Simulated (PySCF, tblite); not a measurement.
# C₅H₈N₂: deprotonation, NMR shifts, part 3 of 4

tblite 0.8.0 and PySCF 2.14.0. Atoms count from 0. Earlier steps stand in the parts before.

## Step 21: Single point (C5H7N2−, C=C1C=C(C)N[N-]1, multiplicity 1): wB97X-D3(BJ)/ma-def2-TZVP

Geometry: PBE0-D3(BJ)/ma-def2-SVP.

What the job is given:

```
{"job": {"kind": "sp", "xc": "wB97X", "basis": "ma-def2-TZVP", "d3": "d3bj", "grid": 2}, "charge": -1, "multiplicity": 1}
C      2.554394    -0.329443    -0.007433
C      1.213709     0.076338     0.066239
C      0.052640    -0.776000    -0.181551
C     -1.060465    -0.004296     0.018710
C     -2.511859    -0.329203    -0.090544
N     -0.619529     1.220217     0.429140
N      0.760296     1.318793     0.387614
H      3.366645     0.368074     0.208321
H      2.799782    -1.359812    -0.275459
H      0.069199    -1.835397    -0.438734
H     -2.643704    -1.361901    -0.444181
H     -3.036457     0.333457    -0.803408
H     -3.029509    -0.235865     0.880637
H     -1.134656     2.071933     0.245647
```

Standard output:

```text
coarse grid: 11896 points
cycle   1  E = -304.3565393664  dE =  1.385e+00  |g| = 5.659e-01  |ddm| = 3.564e+00
cycle   2  E = -304.3915752772  dE = -3.504e-02  |g| = 5.432e-01  |ddm| = 7.989e+00
cycle   3  E = -304.4586600892  dE = -6.708e-02  |g| = 7.977e-02  |ddm| = 3.084e+00
cycle   4  E = -304.4600082875  dE = -1.348e-03  |g| = 3.984e-02  |ddm| = 2.120e-01
cycle   5  E = -304.4604183152  dE = -4.100e-04  |g| = 8.931e-03  |ddm| = 2.158e-01
cycle   6  E = -304.4604536792  dE = -3.536e-05  |g| = 4.666e-03  |ddm| = 6.854e-02
cycle   7  E = -304.4604633036  dE = -9.624e-06  |g| = 1.839e-03  |ddm| = 3.574e-02
final grid: 115632 points
cycle   8  E = -304.4371831118  dE = -5.356e-05  |g| = 3.223e-03  |ddm| = 1.284e-01
cycle   9  E = -304.4371844954  dE = -1.384e-06  |g| = 2.907e-03  |ddm| = 4.536e-02
cycle  10  E = -304.4371862753  dE = -1.780e-06  |g| = 5.800e-04  |ddm| = 1.077e-02
cycle  11  E = -304.4371864531  dE = -1.777e-07  |g| = 3.509e-04  |ddm| = 1.029e-02
cycle  12  E = -304.4371865206  dE = -6.752e-08  |g| = 1.032e-04  |ddm| = 6.955e-03
cycle  13  E = -304.4371865429  dE = -2.233e-08  |g| = 7.415e-05  |ddm| = 7.819e-03
cycle  14  E = -304.4371865492  dE = -6.262e-09  |g| = 1.859e-05  |ddm| = 5.674e-03
converged SCF energy = -304.4371865492
```

Run time: 22 s. Hardware: 1 thread of Arm Neoverse V1, shared host; peak memory 1.1 GiB.

## Step 22: Single point (C₅H₇N₂ radical): wB97X-D3(BJ)/ma-def2-TZVP

Geometry: PBE0-D3(BJ)/ma-def2-SVP, that of another charge or spin state.

Settings changed since step 21:

```diff
@@ -1,2 +1,2 @@
-{"job": {"kind": "sp", "xc": "wB97X", "basis": "ma-def2-TZVP", "d3": "d3bj", "grid": 2}, "charge": -1, "multiplicity": 1}
+{"job": {"kind": "sp", "xc": "wB97X", "basis": "ma-def2-TZVP", "d3": "d3bj", "grid": 2}, "charge": 0, "multiplicity": 2}
 C      2.554394    -0.329443    -0.007433
```

Standard output:

```text
final grid: 115632 points
cycle   1  E = -304.4009811447  dE = -2.781e-02  |g| = 2.000e-01  |ddm| = 2.491e+00
cycle   2  E = -304.4072619034  dE = -6.281e-03  |g| = 1.718e-01  |ddm| = 4.736e-01
cycle   3  E = -304.4209065281  dE = -1.364e-02  |g| = 3.210e-02  |ddm| = 2.712e-01
cycle   4  E = -304.4215230871  dE = -6.166e-04  |g| = 1.101e-02  |ddm| = 4.899e-02
cycle   5  E = -304.4218184786  dE = -2.954e-04  |g| = 5.787e-03  |ddm| = 4.657e-02
cycle   6  E = -304.4218852476  dE = -6.677e-05  |g| = 2.390e-03  |ddm| = 1.761e-02
cycle   7  E = -304.4219023868  dE = -1.714e-05  |g| = 1.145e-03  |ddm| = 1.099e-02
cycle   8  E = -304.4219061396  dE = -3.753e-06  |g| = 7.846e-04  |ddm| = 4.389e-03
cycle   9  E = -304.4219081673  dE = -2.028e-06  |g| = 4.087e-04  |ddm| = 3.143e-03
cycle  10  E = -304.4219088275  dE = -6.601e-07  |g| = 2.572e-04  |ddm| = 1.845e-03
cycle  11  E = -304.4219090417  dE = -2.142e-07  |g| = 8.271e-05  |ddm| = 1.485e-03
cycle  12  E = -304.4219090653  dE = -2.362e-08  |g| = 5.189e-05  |ddm| = 4.542e-04
cycle  13  E = -304.4219090716  dE = -6.271e-09  |g| = 3.172e-05  |ddm| = 2.176e-04
converged SCF energy = -304.4219090716
```

Run time: 43 s. Hardware: 1 thread of Arm Neoverse V1, shared host; peak memory 1.5 GiB.

## Step 23: Single point (C5H7N2−, C=C1C=C(C)N[N-]1, multiplicity 1): wB97X-D3(BJ)/ma-def2-TZVP in cyclohexane

Geometry: PBE0-D3(BJ)/ma-def2-SVP.

Settings changed since step 22:

```diff
@@ -1,2 +1,2 @@
-{"job": {"kind": "sp", "xc": "wB97X", "basis": "ma-def2-TZVP", "d3": "d3bj", "grid": 2}, "charge": 0, "multiplicity": 2}
+{"job": {"kind": "sp", "xc": "wB97X", "basis": "ma-def2-TZVP", "d3": "d3bj", "grid": 2, "solvent": "cyclohexane"}, "charge": -1, "multiplicity": 1}
 C      2.554394    -0.329443    -0.007433
```

Standard output:

```text
final grid: 115632 points
cycle   1  E = -304.4861764064  dE = -1.245e-03  |g| = 2.835e-02  |ddm| = 2.117e+00
cycle   2  E = -304.4862686354  dE = -9.223e-05  |g| = 2.651e-02  |ddm| = 2.991e-01
cycle   3  E = -304.4864349343  dE = -1.663e-04  |g| = 3.812e-03  |ddm| = 9.263e-02
cycle   4  E = -304.4864416651  dE = -6.731e-06  |g| = 2.129e-03  |ddm| = 6.202e-02
cycle   5  E = -304.4864437099  dE = -2.045e-06  |g| = 5.331e-04  |ddm| = 2.485e-02
cycle   6  E = -304.4864438741  dE = -1.642e-07  |g| = 2.862e-04  |ddm| = 4.188e-03
cycle   7  E = -304.4864439208  dE = -4.666e-08  |g| = 8.898e-05  |ddm| = 2.756e-03
cycle   8  E = -304.4864439283  dE = -7.536e-09  |g| = 4.854e-05  |ddm| = 1.549e-03
converged SCF energy = -304.4864439283
```

Run time: 20 s. Hardware: 1 thread of Arm Neoverse V1, shared host; peak memory 1.5 GiB.

## Step 24: Geometry optimisation with GFN2-xTB

This step treats C5H7N2−, `CC1=C=C(C)N[N-]1`.

What the job is given:

```
{"job": {"kind": "relax", "xc": "GFN2-xTB", "basis": "xTB"}, "charge": -1, "multiplicity": 1}
C      2.663500    -0.103500     0.016000
C      1.170400     0.179400    -0.028900
C      0.131000    -0.770500     0.036900
C     -1.043800     0.014600    -0.032500
C     -2.487600    -0.371300     0.015600
N     -0.625200     1.282500    -0.081000
N      0.714400     1.417600    -0.082100
H      3.211800     0.854100    -0.079300
H      2.959300    -0.578700     0.966700
H      2.937500    -0.773800    -0.791000
H     -2.728100    -1.088100    -0.802700
H     -3.131200     0.509500    -0.140400
H     -2.780500    -0.828500     0.977900
H     -1.182000     2.112500    -0.130300
```

Standard output:

```text
step      E/eV     max force
  0    -549.53012    2.413
  1    -549.69992    1.102
  2    -549.75208    0.418
  3    -549.76438    0.240
  4    -549.77082    0.212
  5    -549.77419    0.196
  6    -549.77722    0.155
  7    -549.78009    0.125
  8    -549.78211    0.089
  9    -549.78304    0.075
 10    -549.78340    0.051
 11    -549.78358    0.027
 12    -549.78371    0.029
 13    -549.78380    0.029
 14    -549.78387    0.021
 15    -549.78391    0.015
 16    -549.78394    0.021
 17    -549.78398    0.022
 18    -549.78404    0.024
 19    -549.78411    0.023
 20    -549.78416    0.015
 21    -549.78419    0.015
 22    -549.78421    0.015
 23    -549.78423    0.014
 24    -549.78425    0.010
 25    -549.78426    0.011
 26    -549.78428    0.009
 27    -549.74779    0.842
 28    -549.77228    0.470
 29    -549.78312    0.270
 30    -549.78414    0.150
 31    -549.78474    0.027
 32    -549.78478    0.020
 33    -549.78484    0.012
 34    -549.78485    0.013
 35    -549.78488    0.010
 36    -549.78489    0.009
```

Step by step: (not every step is listed) (the energy doesn't fall at every step)

| step | energy from step 0 (eV) | largest force (eV/Å) |
| --- | --- | --- |
| 0 | 0.0000 | 2.4134 |
| 1 | -0.1698 | 1.1024 |
| 2 | -0.2220 | 0.4181 |
| 3 | -0.2343 | 0.2395 |
| 4 | -0.2407 | 0.2120 |
| 5 | -0.2441 | 0.1957 |
| 6 | -0.2471 | 0.1545 |
| 7 | -0.2500 | 0.1254 |
| 8 | -0.2520 | 0.0892 |
| 10 | -0.2533 | 0.0512 |
| 12 | -0.2536 | 0.0291 |
| 14 | -0.2537 | 0.0211 |
| 16 | -0.2538 | 0.0207 |
| 18 | -0.2539 | 0.0237 |
| 20 | -0.2540 | 0.0152 |
| 22 | -0.2541 | 0.0152 |
| 24 | -0.2541 | 0.0102 |
| 26 | -0.2542 | 0.0093 |
| 28 | -0.2422 | 0.4702 |
| 30 | -0.2540 | 0.1504 |
| 31 | -0.2546 | 0.0271 |
| 32 | -0.2547 | 0.0199 |
| 33 | -0.2547 | 0.0122 |
| 34 | -0.2547 | 0.0132 |
| 35 | -0.2548 | 0.0099 |
| 36 | -0.2548 | 0.0088 |

Distances of close pairs at the start and the end, largest changes first:

| bond | before (Å) | after (Å) | change (Å) |
| --- | --- | --- | --- |
| C3–N5 | 1.336 | 1.392 | +0.056 |
| C1–C2 | 1.410 | 1.438 | +0.028 |
| C2–C3 | 1.415 | 1.387 | -0.027 |
| C1–N6 | 1.321 | 1.340 | +0.019 |
| C0–C1 | 1.520 | 1.502 | -0.019 |
| C4–H10 | 1.114 | 1.096 | -0.018 |
| C0–H7 | 1.108 | 1.092 | -0.015 |
| N5–H13 | 1.001 | 1.014 | +0.013 |

The next job starts from the end point, and lists it.

## Step 25: Vibrational analysis with GFN2-xTB

What the job is given:

```
{"job": {"kind": "ir", "xc": "GFN2-xTB", "basis": "xTB"}, "charge": -1, "multiplicity": 1}
C      2.627618    -0.088222     0.020341
C      1.146573     0.157354    -0.006819
C      0.125347    -0.853130     0.055401
C     -0.996025    -0.038258    -0.004030
C     -2.460937    -0.362942     0.005257
N     -0.627570     1.301623    -0.092394
N      0.718135     1.423598    -0.092704
H      3.170348     0.853765    -0.083861
H      2.926167    -0.561187     0.960871
H      2.924911    -0.757448    -0.792028
H     -2.765265    -0.877903    -0.913423
H     -3.063260     0.547713     0.094499
H     -2.710833    -1.019885     0.842934
H     -1.207111     2.131107    -0.150415
```

Standard output:

```text
mode    cm-1     km/mol
  1     -91.9      0.15
  2      44.8      0.02
  3     167.0      8.76
  4     253.4      6.85
  5     258.3     23.20
  6     346.3     25.53
  7     381.6      2.72
  8     579.0      9.52
  9     583.3      1.58
 10     621.9      8.41
 11     743.8      4.69
 12     915.6     53.38
 13     956.1      1.30
 14     980.3      8.52
 15     993.9      9.56
 16    1017.5     10.57
 17    1023.9      0.14
 18    1128.7     11.46
 19    1180.4    114.60
 20    1316.2    160.72
 21    1325.9     10.98
 22    1377.5      9.16
 23    1393.0      7.92
 24    1421.0     16.86
 25    1445.3     47.28
 26    1499.1      0.40
 27    1500.7      1.34
 28    1515.9      4.58
 29    1522.8      1.91
 30    2894.0    125.59
 31    2920.0    118.65
 32    2921.1    127.02
 33    2943.8    131.36
 34    2948.4    139.38
 35    2965.5    100.26
 36    3283.5    112.17
ZPE 283.881  H(298)-E 306.385  G(298)-E 201.471 kJ/mol  S 351.88 J/(mol K)
```

Which atoms move in the most intense modes:

| cm⁻¹ | km/mol | atoms |
| --- | --- | --- |
| 1180 | 114.6 | N6 33 %, N5 23 %, C3 15 % |
| 1316 | 160.7 | C1 52 %, C2 15 % |
| 2894 | 125.6 | H10 81 % |
| 2920 | 118.7 | H8 61 %, H9 30 % |
| 2921 | 127.0 | H11 82 % |
| 2944 | 131.4 | H9 55 %, H8 26 % |
| 2948 | 139.4 | H12 72 %, H10 10 % |
| 3284 | 112.2 | H13 94 % |

## Step 26: Optimising the geometry at PBE0-D3(BJ)/ma-def2-SVP

This step treats C5H7N2−, `CC1=C=C(C)N[N-]1`.

Settings changed since step 25:

```diff
@@ -1,2 +1,2 @@
-{"job": {"kind": "ir", "xc": "GFN2-xTB", "basis": "xTB"}, "charge": -1, "multiplicity": 1}
+{"job": {"xc": "PBE0", "basis": "ma-def2-SVP", "d3": "d3bj", "grid": 1, "kind": "geom"}, "charge": -1, "multiplicity": 1}
 C      2.627618    -0.088222     0.020341
```

Standard output:

```text
step   0  E = -303.63828731  max force = 0.011671
step   1  E = -303.63915766  max force = 0.003675
step   2  E = -303.63931134  max force = 0.001087
step   3  E = -303.63937466  max force = 0.000680
step   4  E = -303.63960254  max force = 0.002073
step   5  E = -303.63970569  max force = 0.001774
step   6  E = -303.63983337  max force = 0.000919
step   7  E = -303.63988143  max force = 0.000722
step   8  E = -303.63988770  max force = 0.000720
step   9  E = -303.63990243  max force = 0.000604
step  10  E = -303.63991070  max force = 0.000366
optimisation converged
```

Wall time 98 s (1 thread of Arm Neoverse V1, shared host); peak memory 0.62 GiB.

Step by step:

| step | energy from step 0 (eV) | largest force component (eV/Å) |
| --- | --- | --- |
| 0 | 0.0000 | 0.6001 |
| 1 | -0.0237 | 0.1890 |
| 2 | -0.0279 | 0.0559 |
| 3 | -0.0296 | 0.0350 |
| 4 | -0.0358 | 0.1066 |
| 5 | -0.0386 | 0.0912 |
| 6 | -0.0421 | 0.0473 |
| 7 | -0.0434 | 0.0371 |
| 8 | -0.0435 | 0.0370 |
| 9 | -0.0439 | 0.0311 |
| 10 | -0.0442 | 0.0188 |

Close pairs (by a distance rule), those that changed most:

| bond | before (Å) | after (Å) | change (Å) |
| --- | --- | --- | --- |
| C3–N5 | 1.392 | 1.380 | -0.013 |
| C4–H11 | 1.095 | 1.108 | +0.012 |
| N5–N6 | 1.351 | 1.340 | -0.011 |
| C4–H10 | 1.096 | 1.108 | +0.011 |
| C0–H7 | 1.092 | 1.102 | +0.010 |
| C0–H9 | 1.094 | 1.104 | +0.010 |
| C0–H8 | 1.094 | 1.104 | +0.010 |
| C4–H12 | 1.093 | 1.099 | +0.005 |

The next job starts from the end point, and lists it.

| at the end point | value |
| --- | --- |
| point group (found at 0.08 Å tolerance) | Cs |
| rotational constants (GHz, main isotopes) | 7.505, 1.995, 1.608 |

## Step 27: Single point (C5H7N2−, CC1=C=C(C)N[N-]1, multiplicity 1): wB97X-D3(BJ)/ma-def2-TZVP

Geometry: PBE0-D3(BJ)/ma-def2-SVP.

What the job is given:

```
{"job": {"kind": "sp", "xc": "wB97X", "basis": "ma-def2-TZVP", "d3": "d3bj", "grid": 2}, "charge": -1, "multiplicity": 1}
C      2.602082    -0.213883     0.213528
C      1.144912     0.099565     0.053859
C      0.048862    -0.808161     0.257632
C     -1.014804     0.039042    -0.031397
C     -2.489202    -0.211335    -0.033967
N     -0.537185     1.290956    -0.360466
N      0.800725     1.342228    -0.312009
H      3.221321     0.667501    -0.020503
H      2.827262    -0.539131     1.243998
H      2.904192    -1.043351    -0.448832
H     -2.949350    -0.064514    -1.030800
H     -3.041554     0.436329     0.675113
H     -2.659545    -1.255840     0.261872
H     -1.048783     2.123551    -0.622568
```

Standard output:

```text
coarse grid: 11896 points
cycle   1  E = -304.3410816384  dE =  1.377e+00  |g| = 5.987e-01  |ddm| = 3.205e+00
cycle   2  E = -304.3622144434  dE = -2.113e-02  |g| = 6.155e-01  |ddm| = 7.884e+01
cycle   3  E = -304.4569969641  dE = -9.478e-02  |g| = 8.795e-02  |ddm| = 7.244e+01
cycle   4  E = -304.4585416084  dE = -1.545e-03  |g| = 4.897e-02  |ddm| = 3.204e+00
cycle   5  E = -304.4591340856  dE = -5.925e-04  |g| = 1.104e-02  |ddm| = 1.356e+00
cycle   6  E = -304.4591806482  dE = -4.656e-05  |g| = 4.160e-03  |ddm| = 6.267e-01
cycle   7  E = -304.4591896517  dE = -9.004e-06  |g| = 2.107e-03  |ddm| = 2.111e-01
final grid: 115632 points
cycle   8  E = -304.4359587031  dE = -5.441e-05  |g| = 3.431e-03  |ddm| = 1.078e-01
cycle   9  E = -304.4359598737  dE = -1.171e-06  |g| = 3.181e-03  |ddm| = 2.774e-02
cycle  10  E = -304.4359619959  dE = -2.122e-06  |g| = 6.178e-04  |ddm| = 8.678e-03
cycle  11  E = -304.4359621223  dE = -1.264e-07  |g| = 2.997e-04  |ddm| = 3.487e-03
cycle  12  E = -304.4359621602  dE = -3.786e-08  |g| = 7.244e-05  |ddm| = 2.338e-03
cycle  13  E = -304.4359621668  dE = -6.656e-09  |g| = 4.623e-05  |ddm| = 1.973e-03
converged SCF energy = -304.4359621668
```

Wall time 20 s (1 thread of Arm Neoverse V1, shared host); peak memory 1.2 GiB.

## Step 28: Single point (C5H7N2−, CC1=C=C(C)N[N-]1, multiplicity 1): wB97X-D3(BJ)/ma-def2-TZVP in cyclohexane

Geometry: PBE0-D3(BJ)/ma-def2-SVP.

Settings changed since step 27:

```diff
@@ -1,2 +1,2 @@
-{"job": {"kind": "sp", "xc": "wB97X", "basis": "ma-def2-TZVP", "d3": "d3bj", "grid": 2}, "charge": -1, "multiplicity": 1}
+{"job": {"kind": "sp", "xc": "wB97X", "basis": "ma-def2-TZVP", "d3": "d3bj", "grid": 2, "solvent": "cyclohexane"}, "charge": -1, "multiplicity": 1}
 C      2.602082    -0.213883     0.213528
```

Standard output:

```text
final grid: 115632 points
cycle   1  E = -304.4853579529  dE = -1.128e-03  |g| = 2.732e-02  |ddm| = 2.176e+00
cycle   2  E = -304.4854442130  dE = -8.626e-05  |g| = 2.581e-02  |ddm| = 9.105e-01
cycle   3  E = -304.4856095932  dE = -1.654e-04  |g| = 4.237e-03  |ddm| = 2.917e-01
cycle   4  E = -304.4856167072  dE = -7.114e-06  |g| = 2.078e-03  |ddm| = 3.251e-01
cycle   5  E = -304.4856189162  dE = -2.209e-06  |g| = 5.301e-04  |ddm| = 2.602e-01
cycle   6  E = -304.4856191025  dE = -1.863e-07  |g| = 2.655e-04  |ddm| = 6.116e-02
cycle   7  E = -304.4856191416  dE = -3.915e-08  |g| = 8.365e-05  |ddm| = 1.426e-02
cycle   8  E = -304.4856191487  dE = -7.059e-09  |g| = 5.184e-05  |ddm| = 1.745e-03
converged SCF energy = -304.4856191487
```

Run time: 18 s. Hardware: 1 thread of Arm Neoverse V1, shared host; peak memory 1.5 GiB.

## Step 29: Deprotonation: wB97X-D3(BJ)/ma-def2-TZVP

This step combines the energies above: geometries from PBE0-D3(BJ)/ma-def2-SVP, zero-point and thermal terms from GFN2-xTB.

What the job is given:

```
{"job": {"kind": "ac", "geom": {"xc": "PBE0", "basis": "ma-def2-SVP", "d3": "d3bj", "grid": 1}, "level": {"xc": "wB97X", "basis": "ma-def2-TZVP", "d3": "d3bj", "solvents": ["cyclohexane"]}}, "charge": 0, "multiplicity": 1}
C      2.647238    -0.097405     0.021248
C      1.181171     0.170788    -0.005847
C      0.113550    -0.762866     0.033729
C     -1.041306    -0.000007    -0.011902
C     -2.484344    -0.367431     0.004309
N     -0.614165     1.284213    -0.072174
N      0.713988     1.411746    -0.071102
H      3.200368     0.845047    -0.084357
H      2.950261    -0.571821     0.967886
H      2.946858    -0.771097    -0.796254
H      0.177632    -1.847363     0.088565
H     -2.721161    -1.084085    -0.795843
H     -3.122774     0.516240    -0.140286
H     -2.769356    -0.830857     0.961344
H     -1.189420     2.114371    -0.121395
```

Output (the driver's rows laid out field by field):

```text
deprotonation site by site, wB97X-D3(BJ)/ma-def2-TZVP // PBE0-D3(BJ)/ma-def2-SVP

row 1
  formula                 C5H7N2
  charge                  -1
  multiplicity            1
  smiles                  Cc1cc(C)[n-]n1
  kept                    yes
  pieces                  1
  point_group             Cs
  atom                    5
  element                 N
  electronic              1537.58
  enthalpy                1507.37
  free_energy             1475.7
  solution                cyclohexane 1363.55
  share_gas               1.0
  share_solution          cyclohexane 1.0

row 2
  formula                 C5H7N2
  charge                  -1
  multiplicity            1
  smiles                  C=C1C=C(C)[N-]N1
  kept                    yes
  pieces                  1
  point_group             C1
  atom                    4
  element                 C
  electronic              1653.17
  enthalpy                1618.25
  free_energy             1587.2
  solution                cyclohexane 1481.3
  vertical_detachment_ev  0.824
  share_gas               2.924e-20
  share_solution          cyclohexane 2.35e-21

row 3
  formula                 C5H7N2
  charge                  -1
  multiplicity            1
  smiles                  C=C1C=C(C)N[N-]1
  kept                    yes
  pieces                  1
  point_group             C1
  atom                    0
  element                 C
  electronic              1711.23
  enthalpy                1674.85
  free_energy             1643.72
  solution                cyclohexane 1526.44
  vertical_detachment_ev  0.416
  share_gas               3.666e-30
  share_solution          cyclohexane 2.903e-29

row 4
  formula                 C5H7N2
  charge                  -1
  multiplicity            1
  smiles                  CC1=C=C(C)N[N-]1
  kept                    yes
  pieces                  1
  point_group             Cs
  atom                    2
  element                 C
  faults                  imaginary_mode
  electronic              1714.44
  enthalpy                1680.44
  free_energy             1646.69
  solution                cyclohexane 1528.36
  share_gas               1.106e-30
  share_solution          cyclohexane 1.338e-29
```

Energy needed to remove a proton (kJ/mol, gas phase, 298 K for the thermal columns):

| site | product | electronic | enthalpy | free energy |
| --- | --- | --- | --- | --- |
| N5 | Cc1cc(C)[n-]n1 | 1537.6 | 1507.4 | 1475.7 |
| C4 | C=C1C=C(C)[N-]N1 | 1653.2 | 1618.2 | 1587.2 |
| C0 | C=C1C=C(C)N[N-]1 | 1711.2 | 1674.8 | 1643.7 |
| C2 | CC1=C=C(C)N[N-]1 | 1714.4 | 1680.4 | 1646.7 |

Free energies in a continuum (kJ/mol, same sign; the bare proton is left unsolvated, so these are no solution acidities or basicities): cyclohexane: N5 1363.5, C4 1481.3, C0 1526.4, C2 1528.4.

The driver flags rows whose values are rough: an imaginary mode (C2).

[end of part 3 of 4]
